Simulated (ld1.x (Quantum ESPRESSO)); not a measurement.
# Pseudopotential generation for Hf: TM, PBE

Task: generate the file, and judge it by its errors in other configurations, its logarithmic derivatives, its ghosts and its cutoff.

Program: ld1.x (Quantum ESPRESSO) 7.5. Reference atom: PBE, scalar-relativistic, spherical and spin-unpolarised. All values are calculated.

## Step 1: The design

The settings as typed:

- element: hafnium (Hf, Z = 72)
- type: norm-conserving Troullier–Martins (Kleinman–Bylander form)
- frozen core: [Xe] 4f14
- valence charge: 4
- reference configuration: 5d2 6s1.5 6p0 (charge +0.5)
- partial waves: 6s (bound): rc 1.66 bohr; 6p (bound, empty): rc 3.25 bohr; 5d (bound): rc 1.80 bohr
- local potential: all-electron potential smoothed inside 2.80 bohr (lloc = -1)
- core correction: Bessel-smoothed model core inside 1.25 bohr

An earlier all-electron run gives the scale for the radii.

All-electron outer shells of the reference configuration (PBE, scalar-relativistic, ld1.x):

| shell | level (eV) | outermost node (bohr) | outermost maximum (bohr) |
| --- | --- | --- | --- |
| 5p | -38.88 | 0.60 | 1.16 |
| 4f | -20.13 | – | 0.45 |
| 6s | -7.95 | 1.36 | 2.85 |
| 5d | -5.81 | 0.67 | 1.69 |
| 6p | -3.77 | 1.65 | 3.80 |

## Step 2: Generating the potential

The input, Hf.in:

```
 &input
   title='Hf', zed=72., rel=1, dft='PBE', iswitch=3,
   config='[Xe] 4f14 5d2 6s1.5 6p0',
   nld=3, rlderiv=3.55, eminld=-3.0, emaxld=5.0, deld=0.02
 /
 &inputp
   pseudotype=2, tm=.true., lloc=-1, rcloc=2.80,
   nlcc=.true., new_core_ps=.true., rcore=1.25,
   file_pseudopw='Hf.UPF', file_wfcaegen='ae.wfc', file_wfcncgen='nc.wfc', file_beta='beta', file_chi='chi'
 /
3
6S  1  0   1.50   0.00  1.66  1.66  0.0
6P  2  1   0.00   0.00  3.25  3.25  0.0
5D  3  2   2.00   0.00  1.80  1.80  0.0
 &test
   configts(1)='5d2 6s1.5 6p0'
 /
```

On the command line:

```console
ld1.x < Hf.in > Hf.out
```

The output, Hf.out (without the banner and most projector matrices):

```text
     Program LD1 v.7.5
     --------------------------- All-electron run ----------------------------

     Hf
     scalar relativistic calculation

     atomic number is 72.00
     dft =PBE   lsd =0 sic =0 latt =0  beta=0.20 tr2=1.0E-14
     Exchange-correlation= PBE
                           (   1   4   3   4   0   0   0)
     mesh =1271 r(mesh) =  99.31870 a.u. xmin = -7.00 dx = 0.01250
     1 Ry =  13.60569312 eV, c = 137.03599908

     n l     nl                  e(Ry)          e(Ha)          e(eV)
     1 0     1S 1( 2.00)     -4798.8547     -2399.4273    -65291.7439
     2 0     2S 1( 2.00)      -820.8879      -410.4439    -11168.7483
     2 1     2P 1( 6.00)      -720.7581      -360.3790     -9806.4133
     3 0     3S 1( 2.00)      -187.2292       -93.6146     -2547.3830
     3 1     3P 1( 6.00)      -157.3209       -78.6604     -2140.4592
     4 0     4S 1( 2.00)       -37.9139       -18.9570      -515.8450
     4 1     4P 1( 6.00)       -28.1040       -14.0520      -382.3738
     3 2     3D 1(10.00)      -121.9453       -60.9727     -1659.1508
     5 0     5S 1( 2.00)        -5.1676        -2.5838       -70.3083
     5 1     5P 1( 6.00)        -2.8574        -1.4287       -38.8766
     4 2     4D 1(10.00)       -15.4321        -7.7161      -209.9649
     4 3     4F 1(14.00)        -1.4794        -0.7397       -20.1277
     5 2     5D 1( 2.00)        -0.4269        -0.2134        -5.8080
     6 0     6S 1( 1.50)        -0.5842        -0.2921        -7.9484
     6 1     6P 1( 0.00)        -0.2772        -0.1386        -3.7720

     final scf error:  3.1E-15 reached in  33 iterations

     Etot =  -30156.203808 Ry,  -15078.101904 Ha, -410296.054760 eV

     Ekin =   33046.465292 Ry,   16523.232646 Ha,  449620.065557 eV
     Encl =  -74382.831759 Ry,  -37191.415880 Ha,-1012029.982538 eV
     Eh   =   11795.162050 Ry,    5897.581025 Ha,  160481.355188 eV
     Exc  =    -614.999390 Ry,    -307.499695 Ha,   -8367.492967 eV

     normalization and overlap integrals

     s(1S/1S) =  1.000000  <r> =   0.0190  <r2> =    0.0005  r(max) =   0.0120
     s(2S/2S) =  1.000000  <r> =   0.0804  <r2> =    0.0076  r(max) =   0.0679
     s(2P/2P) =  1.000000  <r> =   0.0717  <r2> =    0.0063  r(max) =   0.0556
     s(3S/3S) =  1.000000  <r> =   0.2086  <r2> =    0.0498  r(max) =   0.1917
     s(3P/3P) =  1.000000  <r> =   0.2085  <r2> =    0.0504  r(max) =   0.1893
     s(4S/4S) =  1.000000  <r> =   0.4682  <r2> =    0.2475  r(max) =   0.4375
     s(4P/4P) =  1.000000  <r> =   0.4976  <r2> =    0.2818  r(max) =   0.4599
     s(3D/3D) =  1.000000  <r> =   0.1890  <r2> =    0.0419  r(max) =   0.1550
     s(5S/5S) =  1.000000  <r> =   1.1350  <r2> =    1.4500  r(max) =   1.0109
     s(5P/5P) =  1.000000  <r> =   1.3422  <r2> =    2.0499  r(max) =   1.1599
     s(4D/4D) =  1.000000  <r> =   0.5352  <r2> =    0.3323  r(max) =   0.4716
     s(4F/4F) =  1.000000  <r> =   0.6772  <r2> =    0.5952  r(max) =   0.4542
     s(5D/5D) =  1.000000  <r> =   2.3799  <r2> =    6.9484  r(max) =   1.6876
     s(6S/6S) =  1.000000  <r> =   3.3176  <r2> =   12.4733  r(max) =   2.8529
     s(6P/6P) =  1.000000  <r> =   4.5552  <r2> =   23.7018  r(max) =   3.8032

     ------------------------ End of All-electron run ------------------------

     --------------------- Generating NC pseudopotential ---------------------

      Generating local potential from pseudized AE potential:
      Matching radius rcloc =   2.8000

      Local pseudo, rcloc= 2.782 Estimated cut-off energy=     3.06 Ry

      Computing core charge for nlcc:

       r > 1.25 : true rho core
      Core charge pseudized with two Bessel functions
      Integrated core pseudo-charge :  19.95

      Wfc   6S  rcut= 1.646  Using Troullier-Martins method

      Wfc   6P  rcut= 3.233  Using Troullier-Martins method

      Wfc   5D  rcut= 1.819  Using Troullier-Martins method

     ------------------- End of pseudopotential generation -------------------

     [... the all-electron block is printed once more ...]


     Computing logarithmic derivative in   3.55055
     Computing logarithmic derivative in   3.55055
     Computing the partial wave expansion
     R is outside the sphere for l=    0 j= 0.00
     R is outside the sphere for l=    1 j= 0.00
     R is outside the sphere for l=    2 j= 0.00

     ---------------------- Testing the pseudopotential ----------------------

     Hf
     scalar relativistic calculation

     atomic number is 72.00   valence charge is  4.00
     dft =PBE   lsd =0 sic =0 latt =0  beta=0.20 tr2=1.0E-14
     mesh =1271 r(mesh) =  99.31870 xmin = -7.00 dx = 0.01250

     n l     nl             e AE (Ry)        e PS (Ry)    De AE-PS (Ry)
     3 2     5D   1( 2.00)       -0.42688       -0.42688       -0.00000
     1 0     6S   1( 1.50)       -0.58420       -0.58419       -0.00001
     2 1     6P   1( 0.00)       -0.27724       -0.27724       -0.00000

     eps = 1.8E-15  iter =  4

     Etot =  -30156.203808 Ry,  -15078.101904 Ha, -410296.054760 eV
     Etotps =   -42.922529 Ry,     -21.461265 Ha,    -583.990761 eV

     Ekin =       6.927417 Ry,       3.463708 Ha,      94.252308 eV
     Encl =     -11.001259 Ry,      -5.500629 Ha,    -149.679752 eV
     Ehrt =       4.000200 Ry,       2.000100 Ha,      54.425498 eV
     Ecxc =     -40.038999 Ry,     -20.019499 Ha,    -544.758329 eV
     (Ecc =     -37.414799 Ry,     -18.707400 Ha,    -509.054275 eV)
     Epseu=      -2.809889 Ry,      -1.404944 Ha,     -38.230486 eV

     ---------------------- End of pseudopotential test ----------------------
```

It took 2.4 s on 1 thread of Neoverse-V1, shared host. This counts the later configuration tests of the new file too.

All-electron and pseudo partial waves u(r) = r·R(r), from the program's wave files:

| r (bohr) | 5d AE | 5d PS | 6p AE | 6p PS |
| --- | --- | --- | --- | --- |
| 0.163 | 0.1370 | 0.0039 | -0.0845 | 0.0016 |
| 0.325 | -0.2274 | 0.0296 | 0.1055 | 0.0065 |
| 0.488 | -0.2388 | 0.0912 | 0.0860 | 0.0146 |
| 0.650 | -0.0246 | 0.1885 | -0.0596 | 0.0258 |
| 0.813 | 0.2134 | 0.3100 | -0.1749 | 0.0403 |
| 0.975 | 0.4025 | 0.4334 | -0.2217 | 0.0578 |
| 1.138 | 0.5345 | 0.5398 | -0.2109 | 0.0786 |
| 1.300 | 0.6159 | 0.6155 | -0.1622 | 0.1024 |
| 1.463 | 0.6597 | 0.6593 | -0.0919 | 0.1294 |
| 1.625 | 0.6761 | 0.6761 | -0.0130 | 0.1594 |
| 1.788 | 0.6739 | 0.6739 | 0.0675 | 0.1926 |
| 1.950 | 0.6594 | 0.6594 | 0.1440 | 0.2284 |
| 2.113 | 0.6369 | 0.6369 | 0.2148 | 0.2668 |
| 2.275 | 0.6099 | 0.6099 | 0.2778 | 0.3065 |
| 2.438 | 0.5800 | 0.5800 | 0.3332 | 0.3468 |
| 2.600 | 0.5491 | 0.5491 | 0.3803 | 0.3855 |
| 2.763 | 0.5175 | 0.5175 | 0.4201 | 0.4215 |
| 2.925 | 0.4864 | 0.4864 | 0.4524 | 0.4526 |
| 3.088 | 0.4556 | 0.4556 | 0.4779 | 0.4779 |
| 3.250 | 0.4257 | 0.4257 | 0.4969 | 0.4969 |
| 3.413 | 0.3967 | 0.3967 | 0.5103 | 0.5103 |
| 3.575 | 0.3690 | 0.3690 | 0.5185 | 0.5185 |
| 3.738 | 0.3423 | 0.3423 | 0.5220 | 0.5220 |
| 3.900 | 0.3171 | 0.3171 | 0.5216 | 0.5216 |
| 4.063 | 0.2932 | 0.2932 | 0.5177 | 0.5177 |
| 4.225 | 0.2707 | 0.2707 | 0.5110 | 0.5110 |

[end of part 1 of 2]
